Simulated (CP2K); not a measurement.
# GFN1-xTB run of C2H3InS (SMILES C1=[CH][InH][S]1)

Aim: the vertical ionisation energy of C2H3InS at GFN1-xTB, from 2 runs. 

Program for the calculation: CP2K 2026.2.

4 further runs of the same task are left out: 1 that didn't finish, 3 set aside as unsound or not needed.

### Step 1. Starting point

The species is C2H3InS (7 atoms), meant as a singlet with charge 0. SMILES: `C1=[CH][InH][S]1`. The shape comes from GFN2-xTB, which is rough for such elements, and wasn't checked as a minimum.

Bond lengths: C1–C2 1.330 Å, C2–In3 2.232 Å, C1–S4 1.747 Å, In3–S4 2.522 Å, C1–H5 1.081 Å, C2–H6 1.081 Å, In3–H7 1.814 Å. Angles: C1–C2–In3 93.4°, C2–C1–S4 122.7°, C2–In3–S4 69.1°, C1–S4–In3 74.8°, C1–C2–H6 125.1°, In3–C2–H6 141.5°, C2–C1–H5 124.4°, S4–C1–H5 112.9°, C2–In3–H7 154.4°, S4–In3–H7 136.5°.

### Step 2. Energy and gradient at GFN1-xTB

Input file qs.inp:

```
&FORCE_EVAL
    METHOD Quickstep
    &DFT
        &QS
            METHOD XTB
            EPS_DEFAULT 1.0E-10
            &XTB
                GFN_TYPE TBLITE
                &TBLITE
                    METHOD GFN1
                &END TBLITE
                CHECK_ATOMIC_CHARGES F
            &END XTB
        &END QS
        &POISSON
            PERIODIC NONE
            POISSON_SOLVER ANALYTIC
        &END POISSON
        &SCF
            SCF_GUESS ATOMIC
            EPS_SCF 1.0E-07
            MAX_SCF 150
            ADDED_MOS 2
            &DIAGONALIZATION
                ALGORITHM STANDARD
            &END DIAGONALIZATION
            &MIXING
                METHOD DIRECT_P_MIXING
                ALPHA 0.4
            &END MIXING
            &SMEAR ON
                METHOD FERMI_DIRAC
                ELECTRONIC_TEMPERATURE [K] 300
            &END SMEAR
        &END SCF
        &PRINT
            &MOMENTS
                PERIODIC F
                REFERENCE COM
                MAX_MOMENT 1
            &END MOMENTS
            &MO ON
                ENERGIES T
                OCCUPATION_NUMBERS T
                NDIGITS 6
                &EACH
                    QS_SCF 0
                &END EACH
                ADD_LAST NUMERIC
            &END MO
            &HIRSHFELD OFF
            &END HIRSHFELD
        &END PRINT
    &END DFT
    &SUBSYS
        &CELL
            ABC 12.3 11.8 10.9
            PERIODIC NONE
        &END CELL
        &COORD
            C     -0.919640     0.568940    -0.355570
            C     -0.069030     0.728110     0.654730
            In     1.142400    -1.060020     0.089970
            S     -0.779330    -0.734160    -1.510870
            H     -1.761420     1.218320    -0.553160
            H     -0.118810     1.518740     1.390900
            H      2.505830    -2.239940     0.284010
        &END COORD
        &TOPOLOGY
            &CENTER_COORDINATES
            &END CENTER_COORDINATES
        &END TOPOLOGY
    &END SUBSYS
    &PRINT
        &FORCES ON
        &END FORCES
    &END PRINT
&END FORCE_EVAL

&GLOBAL
    PROJECT qs
    RUN_TYPE ENERGY_FORCE
    PRINT_LEVEL MEDIUM
&END GLOBAL
```

The run is started by

```
$ OMP_NUM_THREADS=1 cp2k.psmp -i qs.inp -o qs.out
```

Output, cut to the lines that bear on the results:

```text
CP2K| version string:                                       CP2K version 2026.2
[...]
 GLOBAL| Method name                                                        CP2K
[...]
 GLOBAL| Run type                                                   ENERGY_FORCE
[...]
                             - Atoms:                                          7
[...]
                             - Spherical basis functions:                     32
[...]
 Number of electrons:                                                         20
[...]
  *** SCF run converged in    14 steps ***
[...]
  Fermi energy:                                                -0.26437760346240
[...]
 TB_DIPOLE| Moment [Debye]          1.74537060      -0.64362516       1.10759836
 TB_DIPOLE| Derivative [a.u.]       0.00000000       0.00000000       0.00000000
[...]
 ENERGY| Total FORCE_EVAL ( QS ) energy [hartree]            -10.995173876046740
 FORCES| Atomic forces [hartree/bohr]
 FORCES|   Atom     x               y               z               |f|
 FORCES|      1 -1.68923530E-02  1.15748251E-02 -5.41931555E-03   2.11824726E-02
 FORCES|      2  1.22612697E-02 -1.29255018E-02 -5.86392801E-04   1.78255768E-02
 FORCES|      3  3.18626439E-03 -1.66305514E-03  1.55818836E-03   3.91739507E-03
 FORCES|      4  8.50815222E-03 -5.72882995E-03  2.82154224E-03   1.06381036E-02
 FORCES|      5 -3.03142161E-03  4.37114073E-03  1.32146040E-03   5.48111721E-03
 FORCES|      6 -1.61751916E-03  2.71113101E-03  1.07951884E-03   3.33645927E-03
 FORCES|      7 -2.41439256E-03  1.66029008E-03 -7.75001492E-04   3.03092096E-03
 FORCES| Sum     9.58434720E-17 -1.18178037E-16 -1.17419095E-16
 FORCES| Total atomic force                                       1.92195899E-16
[...]
```

Wall time 0.22 s (1 thread of Arm Neoverse V2, shared host).

### Step 3. The doublet cation, same level

Input file run.inp:

```
&force_eval
    method QS
    &dft
        charge 1
        multiplicity 2
        unrestricted_kohn_sham T
        &qs
            method XTB
            eps_default 1.0E-10
            &xtb
                gfn_type TBLITE
                &tblite
                    method GFN1
                &end tblite
                check_atomic_charges F
            &end xtb
        &end qs
        &poisson
            periodic NONE
            poisson_solver ANALYTIC
        &end poisson
        &scf
            scf_guess ATOMIC
            eps_scf 1.0E-07
            max_scf 150
            added_mos 4
            &diagonalization
                algorithm STANDARD
            &end diagonalization
            &mixing
                method DIRECT_P_MIXING
                alpha 0.4
            &end mixing
            &smear ON
                method FERMI_DIRAC
                electronic_temperature [K] 300
            &end smear
        &end scf
        &print
            &moments
                periodic F
                reference COM
                max_moment 1
            &end moments
            &mo ON
                energies T
                occupation_numbers T
                ndigits 6
                &each
                    qs_scf 0
                &end each
                add_last NUMERIC
            &end mo
            &hirshfeld OFF
            &end hirshfeld
        &end print
    &end dft
    &subsys
        &cell
            abc [angstrom] 12.3 11.8 10.9
            periodic NONE
        &end cell
        &coord
            C     -0.919640     0.568940    -0.355570
            C     -0.069030     0.728110     0.654730
            In     1.142400    -1.060020     0.089970
            S     -0.779330    -0.734160    -1.510870
            H     -1.761420     1.218320    -0.553160
            H     -0.118810     1.518740     1.390900
            H      2.505830    -2.239940     0.284010
        &end coord
        &topology
            &center_coordinates
            &end center_coordinates
        &end topology
    &end subsys
    &print
        &forces ON
        &end forces
    &end print
&end force_eval
&global
    project run
    run_type ENERGY_FORCE
    print_level MEDIUM
&end global
```

The run is started by

```
$ OMP_NUM_THREADS=1 cp2k.psmp -i run.inp > run.out 2>&1
```

Output, cut to the lines that bear on the results:

```text
CP2K| version string:                                       CP2K version 2026.2
[...]
 GLOBAL| Method name                                                        CP2K
[...]
 GLOBAL| Run type                                                   ENERGY_FORCE
[...]
                             - Atoms:                                          7
[...]
                             - Spherical basis functions:                     32
[...]
 Number of electrons:                                                         10
[...]
  *** SCF run converged in    18 steps ***
[...]
  Fermi energy:                                                -0.59426985557368
[...]
 TB_DIPOLE| Moment [Debye]          0.43633620       0.73226404       1.16552846
 TB_DIPOLE| Derivative [a.u.]       0.00000000       0.00000000       0.00000000
[...]
 ENERGY| Total FORCE_EVAL ( QS ) energy [hartree]            -10.520916022008670
 FORCES| Atomic forces [hartree/bohr]
 FORCES|   Atom     x               y               z               |f|
 FORCES|      1 -3.79711273E-02  2.29038423E-04 -3.78151101E-02   5.35895654E-02
 FORCES|      2  3.10215468E-02 -1.78165476E-02  1.33442623E-02   3.81816065E-02
 FORCES|      3  3.01774172E-02 -1.51865289E-02  1.51648034E-02   3.70307768E-02
 FORCES|      4 -1.28138565E-03  1.43443969E-02  1.29753793E-02   1.93846367E-02
 FORCES|      5 -3.60052208E-03  3.87289688E-03  2.56640521E-04   5.29423780E-03
 FORCES|      6 -3.21485671E-03  2.89053220E-03 -3.46150861E-04   4.33708433E-03
 FORCES|      7 -1.51310723E-02  1.16662121E-02 -3.57982452E-03   1.94387499E-02
 FORCES| Sum     5.55111512E-17  1.16226473E-16 -8.06646416E-17
 FORCES| Total atomic force                                       1.51976529E-16
[...]
```

Wall time 0.24 s (1 thread of Arm Neoverse V2, shared host).

### Step 4. Outcome

Level: GFN1-xTB.

| quantity | value |
| --- | --- |
| singlet C2H3InS: total energy | -10.99517 Eh |
| singlet C2H3InS: dipole moment (from atomic charges alone) | 2.17 D |
| singlet C2H3InS: HOMO energy | -9.83 eV |
| singlet C2H3InS: LUMO energy | -6.30 eV |
| singlet C2H3InS: HOMO–LUMO gap | 3.53 eV |
| singlet C2H3InS: largest force on an atom | 1.089 eV/Å |
| doublet cation: total energy | -10.52092 Eh |
| doublet cation: HOMO energy (highest over α and β) | -16.30 eV |
| doublet cation: LUMO energy (lowest over α and β) | -16.05 eV |
| doublet cation: largest force on an atom | 2.756 eV/Å |
| vertical ionisation energy (to the doublet cation) | 12.905 eV |

What this shows: Removing an electron at fixed nuclei costs 12.91 eV (1245 kJ/mol). The largest force (singlet C2H3InS) is 1.09 eV/Å: the shape isn't a stationary point for this species at this level. xTB total energies overstate such differences by several eV unless an empirical shift is taken off; none is applied here. The dipole (singlet C2H3InS) comes from point charges on the atoms alone, without atomic dipoles, so it is partial.
